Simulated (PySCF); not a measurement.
# CH6BO2P: core binding energies at several levels of theory

Aim: compute the core binding energies of CH6BO2P (`COB(O)P`) at several levels, and see how far they spread and what each costs.

Programs: PySCF 2.14.0, with density-fitted response routines of our own. Each step states its level of theory. These are calculated values for one molecule in the gas phase, unless marked as measured. Atoms are numbered from 0 throughout.

## 1. The molecule as given

11 atoms, charge 0, multiplicity 1; geometry from: GFN2-xTB. The atoms were then displaced at random by about 0.01 Å, so the start is not that level's minimum.

Bonds of the start (Å): C0–O1 1.44, O1–B2 1.36, B2–O3 1.31, B2–P4 1.94, C0–H5 1.07, C0–H6 1.09, C0–H7 1.10, O3–H8 0.95, P4–H9 1.37, P4–H10 1.38.

## 2. Optimising the geometry at PBE0-D3(BJ)/def2-SVP

The job: settings as JSON, then the geometry in Å.

```
{"job": {"xc": "PBE0", "basis": "def2-SVP", "d3": "d3bj", "grid": 1, "shake": 0.01, "kind": "geom"}, "charge": 0, "multiplicity": 1}
C      1.700450     0.216080     0.321040
O      0.476760     0.923230     0.045930
B     -0.756240     0.354080    -0.027700
O     -1.774930     1.142400    -0.241280
P     -1.111490    -1.532160     0.244150
H      1.501710    -0.827550     0.440480
H      2.123980     0.642880     1.234320
H      2.386870     0.410430    -0.517870
H     -1.632030     2.084750    -0.299500
H     -0.508160    -1.960670    -0.903740
H     -2.368800    -1.479300    -0.311480
```

Run with:

```sh
OMP_NUM_THREADS=1 python probes_run.py task.json out
```

The driver reads the jobs from task.json and runs them one after another.

Standard output:

```text
step   0  E = -557.81622829  max force = 0.049411
step   1  E = -557.82290868  max force = 0.013661
step   2  E = -557.82392103  max force = 0.006321
step   3  E = -557.82400035  max force = 0.004960
step   4  E = -557.82422025  max force = 0.001262
step   5  E = -557.82427886  max force = 0.000826
step   6  E = -557.82437380  max force = 0.001586
step   7  E = -557.82443131  max force = 0.000993
step   8  E = -557.82449599  max force = 0.000686
step   9  E = -557.82456371  max force = 0.001246
step  10  E = -557.82468342  max force = 0.003591
step  11  E = -557.82475502  max force = 0.004290
step  12  E = -557.82497281  max force = 0.002537
step  13  E = -557.82511487  max force = 0.001253
step  14  E = -557.82512112  max force = 0.000798
step  15  E = -557.82512570  max force = 0.000143
optimisation converged
```

Run time: 55 s. Hardware: 1 thread of Arm Neoverse V1, shared host; peak memory 0.43 GiB.

Step by step:

| step | energy from step 0 (eV) | largest force component (eV/Å) |
| --- | --- | --- |
| 0 | 0.0000 | 2.5408 |
| 1 | -0.1818 | 0.7025 |
| 2 | -0.2093 | 0.3250 |
| 3 | -0.2115 | 0.2551 |
| 4 | -0.2175 | 0.0649 |
| 5 | -0.2191 | 0.0425 |
| 6 | -0.2217 | 0.0816 |
| 7 | -0.2232 | 0.0511 |
| 8 | -0.2250 | 0.0353 |
| 9 | -0.2268 | 0.0641 |
| 10 | -0.2301 | 0.1847 |
| 11 | -0.2320 | 0.2206 |
| 12 | -0.2380 | 0.1305 |
| 13 | -0.2418 | 0.0644 |
| 14 | -0.2420 | 0.0410 |
| 15 | -0.2421 | 0.0074 |

Close pairs (by a distance rule), those that changed most:

| bond | before (Å) | after (Å) | change (Å) |
| --- | --- | --- | --- |
| P4–H9 | 1.366 | 1.428 | +0.062 |
| B2–O3 | 1.306 | 1.356 | +0.050 |
| P4–H10 | 1.376 | 1.423 | +0.048 |
| C0–O1 | 1.440 | 1.402 | -0.038 |
| C0–H5 | 1.069 | 1.104 | +0.035 |
| O3–H8 | 0.955 | 0.966 | +0.011 |
| C0–H6 | 1.093 | 1.099 | +0.006 |
| B2–P4 | 1.939 | 1.944 | +0.005 |

The final coordinates are the input of the step that follows.

| at the end point | value |
| --- | --- |
| point group (found at 0.08 Å tolerance) | C1 |
| rotational constants (GHz, main isotopes) | 4.564, 3.289, 1.961 |
| dipole moment (D) | 2.13 |

## 3. Core holes by ΔSCF: SCAN, X2C

The job: settings as JSON, then the geometry in Å.

```
{"job": {"kind": "xps"}, "charge": 0, "multiplicity": 1}
C      1.540940     0.079236     0.652192
O      0.502985     0.914421     0.215373
B     -0.720548     0.459210    -0.164172
O     -1.652379     1.366162    -0.547924
P     -1.238648    -1.410619    -0.051415
H      1.176406    -0.709507     1.333135
H      2.275641     0.691431     1.194296
H      2.051845    -0.401538    -0.199058
H     -1.306748     2.265564    -0.481891
H     -0.170428    -1.915272    -0.852987
H     -2.186183    -1.360532    -1.112351
```

Level: delta-SCF UKS SCAN, pcX-2 on the ionised atom, pcseg-1 elsewhere, spin-free X2C.

Standard output:

```text
ground state, core basis on atom 0 (C), 135 functions
  cycle   1  E = -559.08939657  |g| = 7.78e-01
  cycle   2  E = -558.87765183  |g| = 1.31e+00
  cycle   3  E = -559.20262086  |g| = 1.09e-01
  cycle   4  E = -559.20542296  |g| = 3.43e-02
  cycle   5  E = -559.20575494  |g| = 9.33e-03
  cycle   6  E = -559.20577262  |g| = 2.89e-03
  cycle   7  E = -559.20577458  |g| = 1.54e-03
  cycle   8  E = -559.20577453  |g| = 6.08e-04
  cycle   9  E = -559.20577406  |g| = 1.33e-04
  E(ground) = -559.23732144 Eh
hole in C 1s of atom 0
  cycle   1  E = -547.90130850  |g| = 1.50e+00
  cycle   2  E = -545.30482342  |g| = 2.40e+00
  cycle   3  E = -547.92873816  |g| = 1.05e+00
  cycle   4  E = -548.37096455  |g| = 4.51e-01
  cycle   5  E = -548.44143015  |g| = 1.42e-01
  cycle   6  E = -548.44684868  |g| = 7.41e-02
  cycle   7  E = -548.44940619  |g| = 2.20e-02
  cycle   8  E = -548.44957229  |g| = 7.58e-03
  cycle   9  E = -548.44960900  |g| = 2.48e-03
  cycle  10  E = -548.44961366  |g| = 1.33e-03
  cycle  11  E = -548.44961549  |g| = 6.62e-04
  cycle  12  E = -548.44961614  |g| = 1.94e-04
  E(ion) = -548.48087729 Eh   <S^2> = 0.7718   hole on atom = 1.000   binding energy = 292.698 eV
ground state, core basis on atom 1 (O), 135 functions
  cycle   1  E = -559.23415490  |g| = 9.96e-02
  cycle   2  E = -559.23317249  |g| = 8.53e-02
  cycle   3  E = -559.23385146  |g| = 6.11e-02
  cycle   4  E = -559.23449278  |g| = 8.38e-03
  cycle   5  E = -559.23450928  |g| = 1.21e-03
  cycle   6  E = -559.23450780  |g| = 3.91e-04
  E(ground) = -559.26381038 Eh
hole in O 1s of atom 1
  cycle   1  E = -538.61098504  |g| = 2.23e+00
  cycle   2  E = -537.36964198  |g| = 2.47e+00
  cycle   3  E = -539.19159544  |g| = 7.06e-01
  cycle   4  E = -539.36144050  |g| = 4.07e-01
  cycle   5  E = -539.42323189  |g| = 1.64e-01
  cycle   6  E = -539.43300327  |g| = 4.79e-02
  cycle   7  E = -539.43408839  |g| = 1.22e-02
  cycle   8  E = -539.43417308  |g| = 5.42e-03
  cycle   9  E = -539.43419024  |g| = 1.19e-03
  cycle  10  E = -539.43419119  |g| = 4.08e-04
  E(ion) = -539.46398870 Eh   <S^2> = 0.7613   hole on atom = 1.000   binding energy = 538.781 eV
ground state, core basis on atom 2 (B), 135 functions
  cycle   1  E = -559.20109397  |g| = 9.63e-02
  cycle   2  E = -559.19795807  |g| = 1.55e-01
  cycle   3  E = -559.20243349  |g| = 1.89e-02
  cycle   4  E = -559.20246340  |g| = 1.33e-02
  cycle   5  E = -559.20250396  |g| = 1.85e-03
  cycle   6  E = -559.20250633  |g| = 6.22e-04
  cycle   7  E = -559.20250329  |g| = 8.04e-05
  E(ground) = -559.23576450 Eh
hole in B 1s of atom 2
  cycle   1  E = -551.55173557  |g| = 1.18e+00
  cycle   2  E = -550.08646235  |g| = 1.88e+00
  cycle   3  E = -551.82499831  |g| = 4.33e-01
  cycle   4  E = -551.91017297  |g| = 2.77e-01
  cycle   5  E = -551.95142652  |g| = 1.24e-01
  cycle   6  E = -551.95714633  |g| = 3.15e-02
  cycle   7  E = -551.95732618  |g| = 2.80e-02
  cycle   8  E = -551.95763236  |g| = 7.49e-03
  cycle   9  E = -551.95766607  |g| = 2.23e-03
  cycle  10  E = -551.95767148  |g| = 1.07e-03
  cycle  11  E = -551.95767320  |g| = 4.63e-04
  E(ion) = -551.99090702 Eh   <S^2> = 0.7816   hole on atom = 1.000   binding energy = 197.143 eV
ground state, core basis on atom 3 (O), 135 functions
  cycle   1  E = -559.23378160  |g| = 1.00e-01
  cycle   2  E = -559.23292497  |g| = 8.26e-02
  cycle   3  E = -559.23350978  |g| = 5.85e-02
  cycle   4  E = -559.23408371  |g| = 8.18e-03
  cycle   5  E = -559.23409776  |g| = 8.90e-04
  cycle   6  E = -559.23409821  |g| = 2.79e-04
  E(ground) = -559.26321584 Eh
hole in O 1s of atom 3
  cycle   1  E = -538.61683683  |g| = 2.22e+00
  cycle   2  E = -536.94875532  |g| = 2.51e+00
  cycle   3  E = -539.18208555  |g| = 6.74e-01
  cycle   4  E = -539.34762720  |g| = 3.97e-01
  cycle   5  E = -539.41138325  |g| = 1.80e-01
  cycle   6  E = -539.42243728  |g| = 6.33e-02
  cycle   7  E = -539.42452447  |g| = 1.58e-02
  cycle   8  E = -539.42467050  |g| = 5.01e-03
  cycle   9  E = -539.42468610  |g| = 1.36e-03
  cycle  10  E = -539.42468883  |g| = 4.43e-04
  E(ion) = -539.45533766 Eh   <S^2> = 0.7614   hole on atom = 1.000   binding energy = 539.000 eV
ground state, core basis on atom 4 (P), 146 functions
  cycle   1  E = -559.31675757  |g| = 3.45e-01
  cycle   2  E = -559.31501952  |g| = 1.18e-01
  cycle   3  E = -559.31163676  |g| = 1.78e-01
  cycle   4  E = -559.31767985  |g| = 1.70e-02
  cycle   5  E = -559.31774896  |g| = 3.42e-03
  cycle   6  E = -559.31774930  |g| = 1.53e-03
  cycle   7  E = -559.31774989  |g| = 2.06e-04
  E(ground) = -559.31944687 Eh
hole in P 1s of atom 4
  cycle   1  E = -479.17525632  |g| = 4.72e+00
  cycle   2  E = -478.87039877  |g| = 2.31e+00
  cycle   3  E = -478.99454093  |g| = 1.50e+00
  cycle   4  E = -480.27566682  |g| = 3.03e-01
  cycle   5  E = -480.30180005  |g| = 1.75e-01
  cycle   6  E = -480.31448829  |g| = 5.55e-02
  cycle   7  E = -480.31541371  |g| = 3.34e-02
  cycle   8  E = -480.31582898  |g| = 8.28e-03
  cycle   9  E = -480.31586481  |g| = 2.34e-03
  cycle  10  E = -480.31586959  |g| = 1.06e-03
  cycle  11  E = -480.31587108  |g| = 8.30e-04
  cycle  12  E = -480.31587090  |g| = 2.33e-04
  E(ion) = -480.31803265 Eh   <S^2> = 0.7520   hole on atom = 1.000   binding energy = 2149.738 eV
hole in P 2p of atom 4
  cycle   1  E = -553.91180762  |g| = 1.38e+00
  cycle   2  E = -553.85039152  |g| = 1.14e+00
  cycle   3  E = -554.23506136  |g| = 3.54e-01
  cycle   4  E = -554.28237553  |g| = 1.74e-01
  cycle   5  E = -554.29153872  |g| = 6.31e-02
  cycle   6  E = -554.29302329  |g| = 3.14e-02
  cycle   7  E = -554.29335882  |g| = 1.02e-02
  cycle   8  E = -554.29340558  |g| = 2.84e-03
  cycle   9  E = -554.29340992  |g| = 7.33e-04
  cycle  10  E = -554.29341067  |g| = 5.01e-04
  cycle  11  E = -554.29341002  |g| = 1.38e-04
  E(ion) = -554.30554971 Eh   <S^2> = 0.7535   hole on atom = 1.002   binding energy = 136.435 eV
  2p3/2 = 136.207 eV   2p1/2 = 137.099 eV
```

Wall time 32 s (1 thread of Arm Neoverse V1, shared host); peak memory 0.52 GiB.

Binding energies by hole, beside the orbital energy of the ground state; the difference holds orbital relaxation and, for a density functional, its self-interaction error:

| hole | stands for | environment | ΔSCF (eV; 2p as the shell's mean) | −ε (eV) | ⟨S²⟩ |
| --- | --- | --- | --- | --- | --- |
| C1s on C0 | C0 | methyl carbon bonded to O | 292.70 | 275.3 | 0.772 |
| O1s on O1 | O1 | oxygen bonded to C, B | 538.78 | 517.2 | 0.761 |
| B1s on B2 | B2 | boron bonded to 2 O, P | 197.14 | 181.3 | 0.782 |
| O1s on O3 | O3 | oxygen bonded to B, H | 539.00 | 517.0 | 0.761 |
| P1s on P4 | P4 | phosphorus bonded to B, 2 H | 2149.74 | 2092.3 | 0.752 |
| P2p on P4 | P4 | phosphorus bonded to B, 2 H | 136.50 | 125.3 | 0.753 |

With the spin-orbit splitting: P4 2p3/2 136.21, 2p1/2 137.10 eV. The table gives each 2p level as the mean over the whole 2p shell (two parts 2p3/2, one part 2p1/2), which differs a little from the single hole in the log.

## 4. Core-electron binding energies: B3LYP, X2C

Settings changed since step 3:

```diff
@@ -1,2 +1,2 @@
-{"job": {"kind": "xps"}, "charge": 0, "multiplicity": 1}
+{"job": {"kind": "xps", "xc": "B3LYP"}, "charge": 0, "multiplicity": 1}
 C      1.540940     0.079236     0.652192
```

Method: delta-SCF UKS B3LYP, pcX-2 on the ionised atom, pcseg-1 elsewhere, spin-free X2C.

Standard output:

```text
ground state, core basis on atom 0 (C), 135 functions
  cycle   1  E = -559.19890154  |g| = 7.85e-01
  cycle   2  E = -559.03034412  |g| = 1.23e+00
  cycle   3  E = -559.31345230  |g| = 6.66e-02
  cycle   4  E = -559.31441050  |g| = 2.46e-02
  cycle   5  E = -559.31457554  |g| = 6.28e-03
  cycle   6  E = -559.31458336  |g| = 2.34e-03
  cycle   7  E = -559.31458558  |g| = 6.38e-04
  cycle   8  E = -559.31458516  |g| = 1.76e-04
  E(ground) = -559.31459615 Eh
hole in C 1s of atom 0
  cycle   1  E = -548.01248996  |g| = 1.50e+00
  cycle   2  E = -545.58198689  |g| = 2.37e+00
  cycle   3  E = -548.17073295  |g| = 9.04e-01
  cycle   4  E = -548.49367120  |g| = 3.99e-01
  cycle   5  E = -548.55033657  |g| = 1.08e-01
  cycle   6  E = -548.55399691  |g| = 4.85e-02
  cycle   7  E = -548.55503509  |g| = 1.37e-02
  cycle   8  E = -548.55510359  |g| = 3.16e-03
  cycle   9  E = -548.55511045  |g| = 9.43e-04
  cycle  10  E = -548.55511239  |g| = 4.57e-04
  E(ion) = -548.55514749 Eh   <S^2> = 0.7609   hole on atom = 1.000   binding energy = 292.780 eV
ground state, core basis on atom 1 (O), 135 functions
  cycle   1  E = -559.34161795  |g| = 6.77e-02
  cycle   2  E = -559.34137777  |g| = 4.64e-02
  cycle   3  E = -559.34151761  |g| = 3.65e-02
  cycle   4  E = -559.34173865  |g| = 2.90e-03
  cycle   5  E = -559.34173970  |g| = 4.56e-04
  E(ground) = -559.34175402 Eh
hole in O 1s of atom 1
  cycle   1  E = -538.73219590  |g| = 2.24e+00
  cycle   2  E = -538.29211461  |g| = 2.22e+00
  cycle   3  E = -539.49534366  |g| = 3.92e-01
  cycle   4  E = -539.51854634  |g| = 2.83e-01
  cycle   5  E = -539.54966375  |g| = 4.76e-02
  cycle   6  E = -539.55044074  |g| = 1.51e-02
  cycle   7  E = -539.55059078  |g| = 2.02e-03
  cycle   8  E = -539.55059285  |g| = 7.28e-04
  cycle   9  E = -539.55059336  |g| = 2.36e-04
  E(ion) = -539.55063157 Eh   <S^2> = 0.7567   hole on atom = 1.000   binding energy = 538.544 eV
ground state, core basis on atom 2 (B), 135 functions
  cycle   1  E = -559.31279549  |g| = 5.53e-02
  cycle   2  E = -559.31220032  |g| = 7.36e-02
  cycle   3  E = -559.31316593  |g| = 1.15e-02
  cycle   4  E = -559.31318274  |g| = 5.98e-03
  cycle   5  E = -559.31319151  |g| = 8.59e-04
  cycle   6  E = -559.31319197  |g| = 2.03e-04
  E(ground) = -559.31318232 Eh
hole in B 1s of atom 2
  cycle   1  E = -551.64374847  |g| = 1.18e+00
  cycle   2  E = -550.49765153  |g| = 1.76e+00
  cycle   3  E = -551.96079870  |g| = 3.76e-01
  cycle   4  E = -552.03996353  |g| = 1.64e-01
  cycle   5  E = -552.05349362  |g| = 9.00e-02
  cycle   6  E = -552.05643570  |g| = 1.42e-02
  cycle   7  E = -552.05653549  |g| = 6.62e-03
  cycle   8  E = -552.05655089  |g| = 3.80e-03
  cycle   9  E = -552.05655735  |g| = 8.42e-04
  cycle  10  E = -552.05655819  |g| = 3.06e-04
  E(ion) = -552.05655538 Eh   <S^2> = 0.7625   hole on atom = 1.000   binding energy = 197.463 eV
ground state, core basis on atom 3 (O), 135 functions
  cycle   1  E = -559.34165070  |g| = 6.83e-02
  cycle   2  E = -559.34144538  |g| = 4.37e-02
  cycle   3  E = -559.34156118  |g| = 3.61e-02
  cycle   4  E = -559.34178105  |g| = 3.66e-03
  cycle   5  E = -559.34178229  |g| = 6.12e-04
  cycle   6  E = -559.34178220  |g| = 1.70e-04
  E(ground) = -559.34173656 Eh
hole in O 1s of atom 3
  cycle   1  E = -538.73822908  |g| = 2.23e+00
  cycle   2  E = -538.34680296  |g| = 2.15e+00
  cycle   3  E = -539.48114260  |g| = 3.92e-01
  cycle   4  E = -539.50339891  |g| = 3.00e-01
  cycle   5  E = -539.53949548  |g| = 5.60e-02
  cycle   6  E = -539.54066320  |g| = 1.92e-02
  cycle   7  E = -539.54089000  |g| = 3.08e-03
  cycle   8  E = -539.54089549  |g| = 1.13e-03
  cycle   9  E = -539.54089629  |g| = 3.11e-04
  E(ion) = -539.54084190 Eh   <S^2> = 0.7564   hole on atom = 1.000   binding energy = 538.810 eV
ground state, core basis on atom 4 (P), 146 functions
  cycle   1  E = -559.40757527  |g| = 1.94e-01
  cycle   2  E = -559.40742101  |g| = 5.75e-02
  cycle   3  E = -559.40712366  |g| = 6.56e-02
  cycle   4  E = -559.40789115  |g| = 9.58e-03
  cycle   5  E = -559.40790387  |g| = 2.63e-03
  cycle   6  E = -559.40790558  |g| = 3.49e-04
  E(ground) = -559.40781310 Eh
hole in P 1s of atom 4
  cycle   1  E = -479.33527814  |g| = 4.76e+00
  cycle   2  E = -479.75083696  |g| = 2.04e+00
  cycle   3  E = -480.26823114  |g| = 6.55e-01
  cycle   4  E = -480.42733555  |g| = 3.14e-01
  cycle   5  E = -480.46423331  |g| = 1.15e-01
  cycle   6  E = -480.46940895  |g| = 2.15e-02
  cycle   7  E = -480.46954096  |g| = 1.20e-02
  cycle   8  E = -480.46959317  |g| = 2.22e-03
  cycle   9  E = -480.46959550  |g| = 2.57e-04
  E(ion) = -480.46954412 Eh   <S^2> = 0.7517   hole on atom = 1.000   binding energy = 2148.020 eV
hole in P 2p of atom 4
  cycle   1  E = -554.02626977  |g| = 1.37e+00
  cycle   2  E = -554.06426386  |g| = 1.06e+00
  cycle   3  E = -554.37852403  |g| = 2.14e-01
  cycle   4  E = -554.39381813  |g| = 1.28e-01
  cycle   5  E = -554.39932402  |g| = 3.32e-02
  cycle   6  E = -554.39980059  |g| = 1.10e-02
  cycle   7  E = -554.39984396  |g| = 2.50e-03
  cycle   8  E = -554.39984598  |g| = 4.78e-04
  E(ion) = -554.39981151 Eh   <S^2> = 0.7522   hole on atom = 1.002   binding energy = 136.275 eV
  2p3/2 = 136.045 eV   2p1/2 = 136.931 eV
```

It took 34 s on 1 thread of Arm Neoverse V1, shared host; peak memory 0.58 GiB.

The holes in one table. −ε is the ground-state orbital energy:

| hole | stands for | environment | ΔSCF (eV; 2p as the shell's mean) | −ε (eV) | ⟨S²⟩ |
| --- | --- | --- | --- | --- | --- |
| C1s on C0 | C0 | methyl carbon bonded to O | 292.78 | 278.6 | 0.761 |
| O1s on O1 | O1 | oxygen bonded to C, B | 538.54 | 521.4 | 0.757 |
| B1s on B2 | B2 | boron bonded to 2 O, P | 197.46 | 185.0 | 0.762 |
| O1s on O3 | O3 | oxygen bonded to B, H | 538.81 | 521.3 | 0.756 |
| P1s on P4 | P4 | phosphorus bonded to B, 2 H | 2148.02 | 2101.8 | 0.752 |
| P2p on P4 | P4 | phosphorus bonded to B, 2 H | 136.34 | 127.6 | 0.752 |

With the spin-orbit splitting: P4 2p3/2 136.05, 2p1/2 136.93 eV. The table gives each 2p level as the mean over the whole 2p shell (two parts 2p3/2, one part 2p1/2), which differs a little from the single hole in the log.

[end of part 1 of 4]
